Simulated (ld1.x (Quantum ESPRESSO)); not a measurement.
# Molybdenum: generating and testing a PAW potential

Do these settings give a usable potential? It is generated, then checked for transferability, scattering, ghosts and hardness.

Program: ld1.x (Quantum ESPRESSO) 7.5. Reference atom: LDA (PW92), scalar-relativistic, spherical and spin-unpolarised. All values are calculated.

## Step 1: Settings

Typed settings, in words:

| Quantity | Value |
| --- | --- |
| element | molybdenum (Mo, Z = 42) |
| type | PAW |
| frozen core | [Ar] 3d10 |
| valence charge | 14 |
| reference configuration | 4s2 4p6 4d5 5s1 5p0 |
| partial waves | 4s (bound): rcut 1.45, rcutus 1.55 bohr; 5s (bound): rcut 1.45, rcutus 1.55 bohr; 4p (bound): rcut 1.65, rcutus 1.95 bohr; 5p (bound, empty): rcut 1.65, rcutus 1.95 bohr; 4d (bound): rcut 1.45, rcutus 1.95 bohr; 4d channel at 0.4 Ry: rcut 1.45, rcutus 1.95 bohr |
| local potential | all-electron potential smoothed inside 1.30 bohr (lloc = -1) |
| core correction | Bessel-smoothed model core, default radius (core density twice the valence density) |
| augmentation charge | BESSEL, radius 1.15 bohr |

The outer shells as boxes (Hund's rule for the drawing; the calculation is spin-unpolarised):

```
[Ar] core
3d [↑↓][↑↓][↑↓][↑↓][↑↓]
4s [↑↓]
4p [↑↓][↑↓][↑↓]
4d [↑ ][↑ ][↑ ][↑ ][↑ ]
5s [↑ ]
5p [  ][  ][  ]
```

The nodes and maxima of the atom's own shells, from an earlier all-electron run, set the scale for the radii.

All-electron outer shells of the reference configuration (LDA (PW92), scalar-relativistic, ld1.x):

```csv
shell,level (eV),outermost node (bohr),outermost maximum (bohr)
3p,-378.89,0.17,0.38
3d,-221.31,–,0.32
4s,-64.42,0.51,0.99
4p,-38.59,0.52,1.06
5s,-4.32,1.34,2.93
4d,-3.93,0.53,1.38
5p,-1.16,1.54,4.05
```

## Step 2: The generation run

Mo.in reads:

```
 &input
   title='Mo', zed=42., rel=1, dft='PW', iswitch=3,
   config='[Kr] 4d5 5s1 5p0',
   nld=3, rlderiv=2.15, eminld=-7.0, emaxld=5.0, deld=0.02
 /
 &inputp
   pseudotype=3, lpaw=.true., tm=.true., lloc=-1, rcloc=1.30,
   nlcc=.true., new_core_ps=.true.,
   which_augfun='BESSEL', rmatch_augfun=1.15,
   file_pseudopw='Mo.UPF', file_wfcaegen='ae.wfc', file_wfcncgen='nc.wfc', file_beta='beta', file_chi='chi', file_wfcusgen='us.wfc'
 /
6
4S  1  0   2.00   0.00  1.45  1.55  0.0
5S  2  0   1.00   0.00  1.45  1.55  0.0
4P  2  1   6.00   0.00  1.65  1.95  0.0
5P  3  1   0.00   0.00  1.65  1.95  0.0
4D  3  2   5.00   0.00  1.45  1.95  0.0
4D  3  2   0.00   0.40  1.45  1.95  0.0
 &test
   configts(1)='4s2 4p6 4d5 5s1 5p0'
 /
```

On the command line:

```
$ ld1.x < Mo.in > Mo.out
```

The output, Mo.out (without the banner and most projector matrices):

```text
     Program LD1 v.7.5
     --------------------------- All-electron run ----------------------------

     Mo
     scalar relativistic calculation

     atomic number is 42.00
     dft =PW   lsd =0 sic =0 latt =0  beta=0.20 tr2=1.0E-14
     Exchange-correlation= PW
                           (   1   4   0   0   0   0   0)
     mesh =1229 r(mesh) = 100.71859 a.u. xmin = -7.00 dx = 0.01250
     1 Ry =  13.60569312 eV, c = 137.03599908

     n l     nl                  e(Ry)          e(Ha)          e(eV)
     1 0     1S 1( 2.00)     -1454.9187      -727.4594    -19795.1776
     2 0     2S 1( 2.00)      -205.5356      -102.7678     -2796.4549
     2 1     2P 1( 6.00)      -183.8841       -91.9421     -2501.8709
     3 0     3S 1( 2.00)       -34.9427       -17.4713      -475.4195
     3 1     3P 1( 6.00)       -27.8480       -13.9240      -378.8910
     4 0     4S 1( 2.00)        -4.7351        -2.3676       -64.4247
     4 1     4P 1( 6.00)        -2.8363        -1.4182       -38.5899
     3 2     3D 1(10.00)       -16.2657        -8.1328      -221.3058
     4 2     4D 1( 5.00)        -0.2890        -0.1445        -3.9327
     5 0     5S 1( 1.00)        -0.3177        -0.1588        -4.3220
     5 1     5P 1( 0.00)        -0.0853        -0.0427        -1.1608

     final scf error:  1.4E-15 reached in  25 iterations

     Etot =   -8088.838139 Ry,   -4044.419069 Ha, -110054.249435 eV

     Ekin =    8337.835488 Ry,    4168.917744 Ha,  113442.030956 eV
     Encl =  -19502.624271 Ry,   -9751.312135 Ha, -265346.720920 eV
     Eh   =    3314.363858 Ry,    1657.181929 Ha,   45094.217545 eV
     Exc  =    -238.413213 Ry,    -119.206607 Ha,   -3243.777015 eV

     normalization and overlap integrals

     s(1S/1S) =  1.000000  <r> =   0.0352  <r2> =    0.0017  r(max) =   0.0229
     s(2S/2S) =  1.000000  <r> =   0.1539  <r2> =    0.0279  r(max) =   0.1303
     s(2P/2P) =  1.000000  <r> =   0.1340  <r2> =    0.0219  r(max) =   0.1041
     s(3S/3S) =  1.000000  <r> =   0.4297  <r2> =    0.2116  r(max) =   0.3819
     s(3P/3P) =  1.000000  <r> =   0.4312  <r2> =    0.2165  r(max) =   0.3771
     s(4S/4S) =  1.000000  <r> =   1.1060  <r2> =    1.3889  r(max) =   0.9874
     s(4P/4P) =  1.000000  <r> =   1.2368  <r2> =    1.7591  r(max) =   1.0643
     s(3D/3D) =  1.000000  <r> =   0.4156  <r2> =    0.2078  r(max) =   0.3206
     s(4D/4D) =  1.000000  <r> =   2.0028  <r2> =    5.0806  r(max) =   1.3838
     s(5S/5S) =  1.000000  <r> =   3.5479  <r2> =   14.4865  r(max) =   2.9295
     s(5P/5P) =  1.000000  <r> =   5.1549  <r2> =   31.3528  r(max) =   4.0545

     ------------------------ End of All-electron run ------------------------

     --------------------- Generating PAW atomic setup --------------------

      Generating local potential from pseudized AE potential:
      Matching radius rcloc =   1.3000

      Local pseudo, rcloc= 1.300 Estimated cut-off energy=    14.75 Ry

      Computing core charge for nlcc:

       r > 0.72 : true rho core
      Core charge pseudized with two Bessel functions
      Integrated core pseudo-charge :  15.72
      Wfc-us  4S rcutus= 1.549  Estimated cut-off energy=    21.99 Ry
      Wfc-us  5S rcutus= 1.549  Estimated cut-off energy=    41.64 Ry
      Wfc-us  4P rcutus= 1.939  Estimated cut-off energy=    22.56 Ry
      Wfc-us  5P rcutus= 1.939  Estimated cut-off energy=    41.55 Ry
      Wfc-us  4D rcutus= 1.939  Estimated cut-off energy=    30.34 Ry
      Wfc-us  4D rcutus= 1.939  Estimated cut-off energy=    33.24 Ry

     Required augmentation: BESSEL   radius:    1.150000
     Suggested rho cutoff for augmentation:  73.58 Ry

     Estimated PAW energy = -354.594090 Ryd

     The PAW screened D coefficients
    15.06117     4.68756     0.00000     0.00000     0.00000     0.00000
     4.68756     1.47276     0.00000     0.00000     0.00000     0.00000
     0.00000     0.00000     1.24174     1.09482     0.00000     0.00000
     0.00000     0.00000     1.09482     0.42318     0.00000     0.00000
     0.00000     0.00000     0.00000     0.00000     0.11152     0.09897
     0.00000     0.00000     0.00000     0.00000     0.09897     0.08977

     The PAW descreened D coefficients (US)
     1.33538     0.29505     0.00000     0.00000     0.00000     0.00000
     0.29505     0.03085     0.00000     0.00000     0.00000     0.00000
     0.00000     0.00000     3.68362    -0.59507     0.00000     0.00000
     0.00000     0.00000    -0.59507    -0.70051     0.00000     0.00000
     0.00000     0.00000     0.00000     0.00000     1.72054     1.37867
     0.00000     0.00000     0.00000     0.00000     1.37867     1.09879

     ------------------- End of pseudopotential generation -------------------

     [... the all-electron block is printed once more ...]


     Computing logarithmic derivative in   2.15674
     Computing logarithmic derivative in   2.15674
     Computing the partial wave expansion
     R is outside the sphere for l=    0 j= 0.00
     R is outside the sphere for l=    0 j= 0.00
     R is outside the sphere for l=    1 j= 0.00
     R is outside the sphere for l=    1 j= 0.00
     R is outside the sphere for l=    2 j= 0.00
     R is outside the sphere for l=    2 j= 0.00

     ---------------------- Testing the pseudopotential ----------------------

     Mo
     scalar relativistic calculation

     atomic number is 42.00   valence charge is 14.00
     dft = SLA  PW   NOGX NOGC   lsd =0 sic =0 latt =0  beta=0.20 tr2=1.0E-14
     mesh =1229 r(mesh) = 100.71859 xmin = -7.00 dx = 0.01250

     n l     nl             e AE (Ry)        e PS (Ry)    De AE-PS (Ry)
     1 0     4S   1( 2.00)       -4.73513       -4.73511       -0.00002
     2 1     4P   1( 6.00)       -2.83630       -2.83629       -0.00001
     3 2     4D   1( 5.00)       -0.28905       -0.28904       -0.00001
     2 0     5S   1( 1.00)       -0.31766       -0.31766       -0.00001
     3 1     5P   1( 0.00)       -0.08532       -0.08532       -0.00000

     eps = 1.5E-15  iter =  6

     Etot =   -8088.838139 Ry,   -4044.419069 Ha, -110054.249435 eV
     Etotps =  -354.594083 Ry,    -177.297042 Ha,   -4824.498277 eV

     Ekin =     194.097534 Ry,      97.048767 Ha,    2640.831483 eV
     Encl =    -423.113267 Ry,    -211.556634 Ha,   -5756.749273 eV
     Ehrt =     112.834966 Ry,      56.417483 Ha,    1535.197918 eV
     Ecxc =    -238.413315 Ry,    -119.206658 Ha,   -3243.778406 eV
     (Ecc =     -58.817526 Ry,     -29.408763 Ha,    -800.253215 eV)

     ---------------------- End of pseudopotential test ----------------------
```

Run time: 2.1 s. Hardware: 1 thread of Neoverse-V2, shared host. (Generation and the later configuration tests together.)

Partial waves on a coarse radial grid (AE all-electron, PS pseudo):

| r (bohr) | 5p AE | 5p PS |
| --- | --- | --- |
| 0.098 | 0.0638 | 0.0123 |
| 0.195 | -0.0427 | 0.0469 |
| 0.292 | -0.1064 | 0.0988 |
| 0.390 | -0.0852 | 0.1612 |
| 0.488 | -0.0186 | 0.2247 |
| 0.585 | 0.0552 | 0.2798 |
| 0.682 | 0.1168 | 0.3201 |
| 0.780 | 0.1585 | 0.3408 |
| 0.878 | 0.1789 | 0.3394 |
| 0.975 | 0.1805 | 0.3173 |
| 1.072 | 0.1672 | 0.2781 |
| 1.170 | 0.1426 | 0.2263 |
| 1.268 | 0.1102 | 0.1681 |
| 1.365 | 0.0733 | 0.1091 |
| 1.463 | 0.0333 | 0.0523 |
| 1.560 | -0.0073 | 0.0009 |
| 1.658 | -0.0481 | -0.0457 |
| 1.755 | -0.0876 | -0.0872 |
| 1.852 | -0.1255 | -0.1255 |
| 1.950 | -0.1618 | -0.1618 |
| 2.047 | -0.1956 | -0.1956 |
| 2.145 | -0.2275 | -0.2275 |
| 2.242 | -0.2566 | -0.2566 |
| 2.340 | -0.2838 | -0.2838 |
| 2.438 | -0.3087 | -0.3087 |
| 2.535 | -0.3311 | -0.3311 |

(Part 1 of 2 ends here.)
